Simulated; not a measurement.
# LiHgS: a trial structure relaxed, part 2 of 2

Where does this trial cell of LiHgS go when cell and atoms are let free?

DFT PBE, scalar-relativistic, plane waves, PAW. The steps go on from the part before.

**4. Another rough relaxation**

The end of the coarse run is made exact in the group found at a tolerance of 0.06 Å and reduced to its primitive cell.

Input file input.yaml:

```yaml
crystal:
  lattice:
    - [3.3102878126, 0.0, 0.0]
    - [0.0, 3.3102878126, 0.0]
    - [0.0, 0.0, 6.7160968899]
  atoms:
    - { symbol: Li, position: [0.0, 0.0, 0.5] }
    - { symbol: Hg, position: [0.0, 0.0, 0.0] }
    - { symbol: S, position: [0.5, 0.5, 0.5] }
basis:
  ecutwfc: 420
kpoints:
  mp_grid: { grid: [6, 6, 4] }
hamiltonian:
  xc: pbe
scf:
  occupations: { method: gaussian, width: 0.1 }
  lower_state_search: "off"
output:
  forces: true
  stress: true
  eigenvalues: true
relax:
  adjacent_minimum: "off"
  f_tol: 0.04
  max_steps: 70
  cell: { stress_tol: 0.4 }
```

Run with:

```console
> dft run input.yaml --threads 1 --pin off --max-ram 2048MiB --backend cpu --events-out ev --progress --plain --runs-dir out
```

The program printed (excerpt; [...] marks lines left out):

```text
[...]
relax step   2: F+E_penalty+E_count = -14921.03443184 eV  Δ(F+E_penalty+E_count) = -7.576e-9 eV  max|allowed force component| = 1.388e-28 eV/Å  Δτ_max = 0.0000 Å  P = -0.125 GPa  Ω = 73.595 Å³  stress off target by 3.09e-1 GPa  SCF on the basis re-selected at this cell (its energy is not [...]
SCF converged after 6 iterations
Free energy (F): -14921.034432 eV
[...]
E sigma→0 (E₀):  -14921.029300 eV
Entropy (-TS):   -0.010263 eV (-3.421 meV/atom)
Fermi energy:    4.528889 eV
[...]
--- Forces (eV/Å), atoms counted from 1 ---
  atom   1  Li    -0.00000000     0.00000000     0.00000000
  atom   2  Hg     0.00000000     0.00000000     0.00000000
  atom   3  S     -0.00000000    -0.00000000     0.00000000
[...]
--- Stress (GPa, compression-positive) ---
       -0.033564      -0.000000      -0.000000
       -0.000000      -0.033564      -0.000000
       -0.000000      -0.000000      -0.309174
  P = ⅓ Tr σ = -0.1254 GPa (-1.254 kbar)
--- Band table (eV; the first three rows and the last of 30) ---
  k-point 0: bands = ["-108.8542", "-57.3075", "-57.3075", "-57.2980", "-39.6232", "-6.9592", "-1.4401", "-1.2602", "-0.4857", "-0.4857", "-0.3262", "0.4633", "2.4367", "4.7479", "4.7479", "8.8394", "12.2223", "12.5452", "14.5971"]
[...]
--- Relaxed structure (1 steps of the walk, 1 accepted, 1 SCFs on fresh bases) ---
  F+E_penalty+E_count = -14921.03443184 eV   max|allowed force component| = 1.388e-28 eV/Å   (the final SCF, on the basis selected at the relaxed cell)
  cell:  # Å, volume = 73.5950 Å³
    - [3.3102878126, 0.0, 0.0]
    - [0.0, 3.3102878126, 0.0]
    - [0.0, 0.0, 6.7160968899]
  atoms:
    - { symbol: Li, position: [0.0, 0.0, 0.5000000000000001] }
    - { symbol: Hg, position: [0.0, 0.0, 0.0] }
    - { symbol: S, position: [0.5, 0.5, 0.5000000000000001] }
```

Wall time 5 s (1 thread of Arm Neoverse V2, shared host); peak memory 0.35 GiB.

**5. Relaxation on the finer mesh**

The end of the coarse run is made exact in the group found at a tolerance of 0.06 Å and reduced to its primitive cell.

Changes to input.yaml since step 4:

```diff
@@ -12,3 +12,3 @@
 kpoints:
-  mp_grid: { grid: [6, 6, 4] }
+  mp_grid: { grid: [14, 14, 8] }
 hamiltonian:
@@ -17,3 +17,2 @@
   occupations: { method: gaussian, width: 0.1 }
-  lower_state_search: "off"
 output:
@@ -22,6 +21,10 @@
   eigenvalues: true
+  write_density: true
+  write_potential: true
+  elf: true
+  volumetric_format: npy
 relax:
   adjacent_minimum: "off"
-  f_tol: 0.04
-  max_steps: 70
-  cell: { stress_tol: 0.4 }
+  f_tol: 0.01
+  max_steps: 80
+  cell: { stress_tol: 0.05 }
```

Run with:

```console
> dft run input.yaml --threads 1 --pin off --max-ram 2048MiB --backend cpu --events-out ev --progress --plain --runs-dir out
```

The program printed:

```text
Warning: RAYON_NUM_THREADS=1 ignored (pool sized by the plan → 1); use --threads N
[... 10 set-up lines as earlier in the session ...]
Crystal: 3 atoms, lattice volume = 73.595 Å³
Basis set: ecut = 420 eV, 1455 PW (Γ), exchange–correlation on 48×48×90 points (8 copies of the dense FFT grid, shifted against one another)
Bands: 19, of which v1, the nominal top of the filled ones, is band 15 counted from 1 (14 counted from 0)
[... 1 set-up line as earlier in the session ...]
Space group: P4/mmm (ITA 123), of the structure as read, at distance tolerance 4.2e-5 Å
k-points: 180 of 1568
[... 10 set-up lines as earlier in the session ...]
SCF iter   1: F=—  HF=-14921.030367 eV  |F-HF|=—  |Δ(HF+E_count)|=         —  Δρ=1.97e-3  dr2=1.23e-2  ethr=1.77e-3  ⟨swp⟩=5.0  Hψ=15150  notcnv=0
preconditioner: auto → Kerker (q_TF=auto, 2.336 Å⁻¹)  [metal: Δε(μ)=0.005 eV  Ē_g=10.047 eV  σ=0.100 eV  W_gap=0.03  n_scr=16 (ndim 8)  ℏωp=18.9 eV  f_vac=0.007  D(μ)=2.08/eV (n_scr^D=16)]
SCF iter   2: F=—  HF=-14921.029937 eV  |F-HF|=—  |Δ(HF+E_count)|=   4.30e-4  Δρ=1.04e-3  dr2=4.39e-3  ethr=4.23e-5  ⟨swp⟩=1.1  Hψ=4877  notcnv=0
SCF iter   3: F=—  HF=-14921.029387 eV  |F-HF|=—  |Δ(HF+E_count)|=   5.49e-4  Δρ=3.61e-4  dr2=4.91e-4  ethr=1.51e-5  ⟨swp⟩=1.0  Hψ=3378  notcnv=0
SCF iter   4: F=—  HF=-14921.029288 eV  |F-HF|=—  |Δ(HF+E_count)|=   9.93e-5  Δρ=1.41e-4  dr2=3.99e-5  ethr=1.69e-6  ⟨swp⟩=1.5  Hψ=3505  notcnv=0
SCF iter   5: F=—  HF=-14921.029364 eV  |F-HF|=—  |Δ(HF+E_count)|=   7.61e-5  Δρ=6.05e-5  dr2=4.83e-6  ethr=1.38e-7  ⟨swp⟩=2.6  Hψ=5069  notcnv=0
SCF iter   6: F=—  HF=-14921.029368 eV  |F-HF|=—  |Δ(HF+E_count)|=   3.96e-6  Δρ=2.36e-5  dr2=5.65e-7  ethr=1.67e-8  ⟨swp⟩=2.0  Hψ=4970  notcnv=0
SCF iter   7: F=-14921.029368 eV  HF=-14921.029368 eV  |F-HF|=6.97e-8  |Δ(HF+E_count)|=   3.47e-7  Δρ=8.34e-6  dr2=7.05e-8  ethr=3.45e-10  ⟨swp⟩=9.7  Hψ=22482  notcnv=0
SCF 1 converged in 7 iterations: F = -14921.029368 eV  dr2 = 7.05e-8
relax step   1: F+E_penalty+E_count = -14921.02936837 eV  Δ(F+E_penalty+E_count) = +0.000e0 eV  max|allowed force component| = 1.197e-28 eV/Å  Δτ_max = 0.0000 Å  P = -0.171 GPa  Ω = 73.595 Å³  (7 SCF iters, dr2 threshold 1.00e-7 eV, accepted)
Crystal: 3 atoms, lattice volume = 73.373 Å³
[... 2 set-up lines as earlier in the session ...]
iter 1 solved again at ethr=2.98e-7 eV; its pass at ethr=3.10e-3 eV (dr2=8.65e-5 eV) is discarded
SCF iter   1: F=—  HF=-14921.029565 eV  |F-HF|=—  |Δ(HF+E_count)|=         —  Δρ=1.44e-4  dr2=8.26e-5  ethr=2.98e-7  ⟨swp⟩=2.4  Hψ=17747  notcnv=0
preconditioner: auto → Kerker (q_TF=auto, 2.337 Å⁻¹)  [metal: Δε(μ)=0.007 eV  Ē_g=10.068 eV  σ=0.100 eV  W_gap=0.04  n_scr=16 (ndim 8)  ℏωp=18.9 eV  f_vac=0.005  D(μ)=2.09/eV (n_scr^D=16)]
SCF iter   2: F=—  HF=-14921.029622 eV  |F-HF|=—  |Δ(HF+E_count)|=   5.73e-5  Δρ=6.94e-5  dr2=2.78e-5  ethr=2.85e-7  ⟨swp⟩=1.0  Hψ=3420  notcnv=0
SCF iter   3: F=—  HF=-14921.029617 eV  |F-HF|=—  |Δ(HF+E_count)|=   5.59e-6  Δρ=2.82e-5  dr2=3.88e-6  ethr=9.57e-8  ⟨swp⟩=1.0  Hψ=3420  notcnv=0
SCF iter   4: F=—  HF=-14921.029616 eV  |F-HF|=—  |Δ(HF+E_count)|=   8.43e-7  Δρ=1.35e-5  dr2=2.28e-7  ethr=1.34e-8  ⟨swp⟩=1.1  Hψ=3435  notcnv=0
SCF iter   5: F=-14921.029616 eV  HF=-14921.029616 eV  |F-HF|=1.17e-9  |Δ(HF+E_count)|=   3.30e-9  Δρ=5.78e-6  dr2=3.40e-8  ethr=4.62e-10  ⟨swp⟩=7.9  Hψ=18521  notcnv=0
SCF 2 converged in 5 iterations: F = -14921.029616 eV  dr2 = 3.40e-8
relax step   2: F+E_penalty+E_count = -14921.02961598 eV  Δ(F+E_penalty+E_count) = -2.476e-4 eV  max|allowed force component| = 6.594e-31 eV/Å  Δτ_max = 0.0000 Å  P = -0.100 GPa  Ω = 73.373 Å³  energy of the carried Pulay correction = +2.478e-5 eV  (5 SCF iters, dr2 threshold 1.34e-7 eV, accepted)
Crystal: 3 atoms, lattice volume = 73.050 Å³
iter 1 solved again at ethr=6.18e-7 eV; its pass at ethr=3.10e-3 eV (dr2=1.79e-4 eV) is discarded
SCF iter   1: F=—  HF=-14921.029731 eV  |F-HF|=—  |Δ(HF+E_count)|=         —  Δρ=2.07e-4  dr2=1.78e-4  ethr=6.18e-7  ⟨swp⟩=2.4  Hψ=17243  notcnv=0
preconditioner: auto → Kerker (q_TF=auto, 2.339 Å⁻¹)  [metal: Δε(μ)=0.010 eV  Ē_g=10.083 eV  σ=0.100 eV  W_gap=0.05  n_scr=16 (ndim 8)  ℏωp=18.9 eV  f_vac=0.004  D(μ)=2.07/eV (n_scr^D=16)]
SCF iter   2: F=—  HF=-14921.029712 eV  |F-HF|=—  |Δ(HF+E_count)|=   1.93e-5  Δρ=1.02e-4  dr2=6.34e-5  ethr=6.15e-7  ⟨swp⟩=1.0  Hψ=3420  notcnv=0
SCF iter   3: F=—  HF=-14921.029760 eV  |F-HF|=—  |Δ(HF+E_count)|=   4.84e-5  Δρ=4.39e-5  dr2=8.11e-6  ethr=2.19e-7  ⟨swp⟩=1.0  Hψ=3420  notcnv=0
SCF iter   4: F=—  HF=-14921.029761 eV  |F-HF|=—  |Δ(HF+E_count)|=   1.10e-6  Δρ=1.52e-5  dr2=3.42e-7  ethr=2.80e-8  ⟨swp⟩=1.3  Hψ=3466  notcnv=0
SCF iter   5: F=—  HF=-14921.029761 eV  |F-HF|=—  |Δ(HF+E_count)|=   5.96e-8  Δρ=5.67e-6  dr2=5.26e-8  ethr=1.18e-9  ⟨swp⟩=2.1  Hψ=4822  notcnv=0
SCF iter   6: F=-14921.029761 eV  HF=-14921.029761 eV  |F-HF|=3.61e-9  |Δ(HF+E_count)|=   2.60e-8  Δρ=2.02e-6  dr2=4.67e-9  ethr=1.41e-10  ⟨swp⟩=7.0  Hψ=17134  notcnv=0
SCF 3 converged in 6 iterations: F = -14921.029761 eV  dr2 = 4.67e-9
relax step   3: F+E_penalty+E_count = -14921.02976125 eV  Δ(F+E_penalty+E_count) = -1.453e-4 eV  max|allowed force component| = 2.005e-30 eV/Å  Δτ_max = 0.0000 Å  P = -0.004 GPa  Ω = 73.050 Å³  energy of the carried Pulay correction = +6.073e-5 eV  (6 SCF iters, dr2 threshold 4.09e-8 eV, accepted)
Initial wavefunctions: pseudopotential atomic-orbital guess (no wavefunctions were taken with the density)
iter 1 solved again at ethr=5.54e-8 eV; its pass at ethr=3.10e-3 eV (dr2=1.61e-5 eV) is discarded
SCF iter   1: F=—  HF=-14921.029631 eV  |F-HF|=—  |Δ(HF+E_count)|=         —  Δρ=1.25e-5  dr2=2.89e-8  ethr=5.54e-8  ⟨swp⟩=3.1  Hψ=24376  notcnv=0
preconditioner: auto → Kerker (q_TF=auto, 2.339 Å⁻¹)  [metal: Δε(μ)=0.012 eV  Ē_g=10.085 eV  σ=0.100 eV  W_gap=0.07  n_scr=16 (ndim 8)  ℏωp=18.9 eV  f_vac=0.004  D(μ)=2.08/eV (n_scr^D=16)]
SCF iter   2: F=—  HF=-14921.029699 eV  |F-HF|=—  |Δ(HF+E_count)|=   6.73e-5  Δρ=6.22e-6  dr2=6.87e-9  ethr=9.98e-11  ⟨swp⟩=2.4  Hψ=6016  notcnv=0
SCF iter   3: F=—  HF=-14921.029699 eV  |F-HF|=—  |Δ(HF+E_count)|=   6.69e-9  Δρ=1.48e-6  dr2=1.26e-9  ethr=2.37e-11  ⟨swp⟩=2.8  Hψ=5981  notcnv=0
SCF iter   4: F=—  HF=-14921.029699 eV  |F-HF|=—  |Δ(HF+E_count)|=  9.00e-10  Δρ=4.67e-7  dr2=3.55e-10  ethr=4.36e-12  ⟨swp⟩=2.0  Hψ=3875  notcnv=0
SCF iter   5: F=—  HF=-14921.029699 eV  |F-HF|=—  |Δ(HF+E_count)|=  2.36e-10  Δρ=2.17e-7  dr2=7.97e-11  ethr=1.22e-12  ⟨swp⟩=2.1  Hψ=4315  notcnv=0
SCF iter   6: F=-14921.029699 eV  HF=-14921.029699 eV  |F-HF|=1.27e-11  |Δ(HF+E_count)|=  4.37e-11  Δρ=5.27e-8  dr2=1.02e-11  ethr=1.00e-12  ⟨swp⟩=5.8  Hψ=13599  notcnv=0
SCF 4 converged in 6 iterations: F = -14921.029699 eV  dr2 = 1.02e-11
relax step   4: F+E_penalty+E_count = -14921.02969852 eV  Δ(F+E_penalty+E_count) = +6.273e-5 eV  max|allowed force component| = 2.465e-30 eV/Å  Δτ_max = 0.0000 Å  P = -0.004 GPa  Ω = 73.050 Å³  stress off target by 2.67e-2 GPa  SCF on the basis re-selected at this cell (its energy is not comparable with the rows above)  (6 SCF iters)
basis re-selected at this cell: Δ(F+E_penalty+E_count) = +6.273e-5 eV, ΔP = +0.001 GPa vs the last step (what re-selecting the basis moved, of the pressure what is left beyond the Pulay correction that the steps carried, after the strain that the cell walked since its last selection, with what the two solves' SCF thresholds leave and, on support functions, any second-order correction that the steps lacked; it is no measure of the basis error at this ecutwfc). This SCF's stress stands 2.67e-2 GPa from its target on what of the cell is left free (relax.cell.stress_tol is 5.00e-2 GPa) and its largest allowed force component is 2.47e-30 eV/Å (relax.f_tol is 1.00e-2 eV/Å): within both
SCF converged after 6 iterations
Free energy (F): -14921.029699 eV
Harris-Foulkes:  -14921.029699 eV  (|F-HF|=1.27e-11)
Internal energy: -14921.019309 eV  (E = F + TS)
E sigma→0 (E₀):  -14921.024504 eV
Entropy (-TS):   -0.010390 eV (-3.463 meV/atom)
Fermi energy:    4.664175 eV
--- Per-component energies (eV) ---
  E_band       = -637.792521
  E_kinetic    = 732.273351
  E_local      = -4002.982077  (includes V_loc(G=0)·N_el)
  E_nonlocal   = 68.870009
  E_hartree    = 1694.059490
  E_xc         = -327.017200
  E_vxc        = -361.618918  (∫ρ·V_xc dr)
  E_paw        = -10567.263645  (= ΣΔE_a)
  E_vpaw       = -462.454955  (= ΣTr[D̂ρ^β])
  E_aug_tail   = 0.000941  (compensation charges beyond the density's cutoff)
  E_ewald      = -2518.960178
  E_smearing   = -0.010390  (= −TS)
  E_closure    = -0.000000  (closes the sum)
  Σ components = -14921.029699   (vs F -14921.029699, Δ=0.00e0)
--- Forces (eV/Å), atoms counted from 1 ---
  atom   1  Li     0.00000000     0.00000000     0.00000000
  atom   2  Hg     0.00000000     0.00000000     0.00000000
  atom   3  S     -0.00000000    -0.00000000     0.00000000
  max |Σ_I F_I| component: 2.07e-30 eV/Å
--- Stress (GPa, compression-positive) ---
        0.007678       0.000000       0.000000
        0.000000       0.007678       0.000000
        0.000000       0.000000      -0.026694
  P = ⅓ Tr σ = -0.0038 GPa (-0.038 kbar)
--- Band table (eV; the first three rows and the last of 180) ---
  k-point 0: bands = ["-108.7289", "-57.1799", "-57.1799", "-57.1747", "-39.6279", "-6.9703", "-1.3241", "-1.1489", "-0.3570", "-0.3570", "-0.1888", "0.5620", "2.4648", "4.7523", "4.7523", "8.9373", "12.3230", "12.5459", "14.6741"]
  k-point 1: bands = ["-108.7289", "-57.1799", "-57.1799", "-57.1747", "-39.6279", "-6.9689", "-1.3241", "-1.1494", "-0.3572", "-0.3572", "-0.1888", "0.4669", "2.6538", "4.7538", "4.7538", "8.6158", "12.5432", "12.5652", "14.5927"]
  k-point 2: bands = ["-108.7289", "-57.1799", "-57.1799", "-57.1747", "-39.6279", "-6.9656", "-1.3240", "-1.1505", "-0.3576", "-0.3576", "-0.1888", "0.2808", "3.0994", "4.7572", "4.7572", "7.9232", "12.5368", "13.0242", "14.4324"]
  k-point 179: bands = ["-108.7284", "-57.1920", "-57.1920", "-57.1729", "-39.6206", "-5.5239", "-1.1022", "-0.7620", "-0.7620", "-0.3871", "0.1577", "1.7026", "1.7026", "4.7639", "5.9530", "8.2486", "8.2486", "10.0093", "13.8990"]
--- Relaxed structure (3 steps of the walk, 3 accepted, 1 SCFs on fresh bases) ---
  F+E_penalty+E_count = -14921.02969852 eV   max|allowed force component| = 2.465e-30 eV/Å   (the final SCF, on the basis selected at the relaxed cell)
  cell:  # Å, volume = 73.0498 Å³
    - [3.3005794799218893, -2.2819949487783452e-33, -9.755528406027426e-33]
    - [-2.2819949487783452e-33, 3.3005794799218893, 2.5101944436561797e-33]
    - [-1.98890161360987e-32, 5.0928227545393376e-33, 6.705611420322527]
  atoms:
    - { symbol: Li, position: [-7.499783129089167e-35, -3.124909637120344e-36, 0.5] }
    - { symbol: Hg, position: [2.527199648347597e-34, 6.420268890811117e-36, -6.588873714519077e-83] }
    - { symbol: S, position: [0.5000000000000001, 0.5000000000000001, 0.5] }
```

It took 49 s on 1 thread of Arm Neoverse V2, shared host; peak memory 0.49 GiB.

The steps of the relaxation:

```
step  energy from step 1 (eV/cell)  largest force component (eV/Å)  pressure (GPa)  volume (Å³)
   1                        0.0000                          0.0000           -0.17        73.60
   2                       -0.0002                          0.0000           -0.10        73.37
   3                       -0.0004                          0.0000            0.00        73.05
   4                       -0.0003                          0.0000            0.00        73.05
```

Step 1 is the start. Step 4 repeats the geometry before it on a plane-wave basis chosen anew for that cell, so its energy need not be comparable with the rows above.

|  | before | after | change |
| --- | --- | --- | --- |
| a (Å) | 3.310 | 3.301 | -0.3 % |
| b (Å) | 3.310 | 3.301 | -0.3 % |
| c (Å) | 6.716 | 6.706 | -0.2 % |
| volume (Å³/atom) | 24.53 | 24.35 | -0.7 % |
| shortest distance (Å) | 2.341 | 2.334 | -0.3 % |
| space group (0.01 Å) | P4/mmm | P4/mmm | same |

The run keeps the 16 symmetry operations of the start, so it could not have lowered the symmetry.

Density in a lattice plane of the grid's cell (edges 3.30 and 6.71 Å, at 0.000 of the third edge), which holds Li and Hg.

Values in e/Å³, 12 rows by 6 columns:
```
 6.81  2.65  0.30  0.10  0.30  2.65
 0.51  0.28  0.09  0.04  0.09  0.28
 0.06  0.05  0.03  0.02  0.03  0.05
 0.03  0.03  0.04  0.04  0.04  0.03
 0.71  0.09  0.08  0.10  0.08  0.09
 9.46  0.80  0.11  0.13  0.11  0.80
 0.71  0.09  0.08  0.10  0.08  0.09
 0.03  0.03  0.04  0.04  0.04  0.03
 0.06  0.05  0.03  0.02  0.03  0.05
 0.51  0.28  0.09  0.04  0.09  0.28
 6.81  2.65  0.30  0.10  0.30  2.65
17.61  7.00  0.56  0.14  0.56  7.00
```
Columns run along the first of these edges and rows up along the second, over one cell in 6 and 12 even steps from the bottom left corner. Atoms in the plane (fractional): Li at (1.00, 0.50), Hg at (0.00, 1.00).

ELF in the same plane.

Values, 12 rows by 6 columns:
```
0.51 0.46 0.30 0.13 0.30 0.46
0.36 0.32 0.20 0.07 0.20 0.32
0.17 0.11 0.04 0.03 0.04 0.11
0.01 0.03 0.07 0.08 0.07 0.03
0.46 0.03 0.13 0.16 0.13 0.03
1.00 0.28 0.13 0.20 0.13 0.28
0.46 0.03 0.13 0.16 0.13 0.03
0.01 0.03 0.07 0.08 0.07 0.03
0.17 0.11 0.04 0.03 0.04 0.11
0.36 0.32 0.20 0.07 0.20 0.32
0.51 0.46 0.30 0.13 0.30 0.46
0.82 0.52 0.33 0.15 0.33 0.52
```
Columns run along the first of these edges and rows up along the second, over one cell in 6 and 12 even steps from the bottom left corner. Atoms in the plane (fractional): Li at (1.00, 0.50), Hg at (0.00, 1.00).

Both are smooth fields of the valence electrons: close to the nuclei they are not physical.

Outside the cores ELF peaks at 0.89 in the shell around S, 0.8 Å from S.

**6. Outcome**

What follows sums up all 2 parts. Changes of volume or cell count from the first structure of part 1.

```
                              quantity                                                                      value
symmetry at the end (tolerance 0.05 Å)                                               space group P4/mmm (No. 123)
                     conventional cell  a = 3.301 Å, b = 3.301 Å, c = 6.706 Å, α = 90.00°, β = 90.00°, γ = 90.00°
                                volume                                                              24.35 Å³/atom
              energy over the elements                                                              -0.28 eV/atom
                       gap on the mesh                                                               none (metal)
```

In words: The space group P4/mmm (No. 123) is kept, and the volume per atom grows by 7.1 % from the first guess. It lies below the elements, which doesn't yet make it stable: competing phases were not computed in this session. No finished test with a distortion of lower symmetry is shown, so the end may be a saddle point. The runs treat Hg without spin-orbit coupling. Spin polarisation is off in the runs that give these values; a magnetic solution could lie lower.
